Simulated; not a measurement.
# TiS3: the cost of one run

Computed with an electronic-structure code (DFT PBE, scalar-relativistic, plane waves, PAW, unless a step's input says otherwise).

### 1 The structure to begin with

It takes space group R32 (No. 155, trigonal). Conventional cell: a = 6.148 Å, b = 6.148 Å, c = 7.439 Å, α = 90.00°, β = 90.00°, γ = 120.00°. Ti (site symmetry 32) has 6 S at 2.42 Å as nearest neighbours. S (site symmetry 2) is surrounded by 2 Ti at 2.42 Å and 2 S at 2.48 Å.

Coordinates:

```xyz
4
Lattice="3.0741 1.7748 2.4795 -3.0741 1.7748 2.4795 0.0000 -3.5497 2.4795" Properties=species:S:1:pos:R:3 pbc="T T T"
Ti    0.0000    0.0000    0.0000
S    -1.9844    0.0000    3.7193
S     0.9922   -1.7185    3.7193
S     0.9922    1.7185    3.7193
```

The cell was relaxed beforehand at this level, from a generated guess; it needn't be the stable form of this composition. At a tolerance of 0.05 Å it has space group R32 (No. 155); it has 20.29 Å³/atom, an uncorrected energy of -0.72 eV/atom over the elements.

### 2 Static run: bands, density of states and charges

input.yaml

```yaml
crystal:
  lattice:
    - [3.0740944588, 1.7748292633, 2.4795387864]
    - [-3.0740944588, 1.7748292633, 2.4795387864]
    - [0.0, -3.5496585266, 2.4795387864]
  atoms:
    - { symbol: Ti, position: [0.0, 0.0, 0.0] }
    - { symbol: S, position: [0.1772454808, 0.8227545192, 0.5] }
    - { symbol: S, position: [0.5, 0.1772454808, 0.8227545192] }
    - { symbol: S, position: [0.8227545192, 0.5, 0.1772454808] }
basis:
  ecutwfc: 420
kpoints:
  mp_grid: { grid: [12, 12, 12] }
  band_path:
    path:
      - [[0.0, 0.0, 0.0], [0.5, 0.0, 0.0], [0.5, -0.5, 0.5], [0.49196168, -0.50803832, 0.49196168]]
      - [[0.49196168, 0.49196168, 0.49196168], [0.0, 0.0, 0.0], [0.5, -0.5, 0.0]]
    npoints: 14
hamiltonian:
  xc: pbe
scf:
  occupations: { method: gaussian, width: 0.1 }
  n_extra_bands: 10
output:
  forces: true
  stress: true
  eigenvalues: true
  populations: true
  dos: { projected: true, de: 0.02, nscf_kmesh: { grid: [15, 15, 15] } }
  bader: true
```

On the command line:

```console
$ dft run input.yaml --threads 1 --pin off --max-ram 2560MiB --backend cpu --events-out ev --progress --plain --runs-dir out
```

What time and memory should one allow on 1 thread of Intel Xeon Platinum 8488C (Sapphire Rapids), shared host?

About 98 s, with a peak of 0.73 GiB.
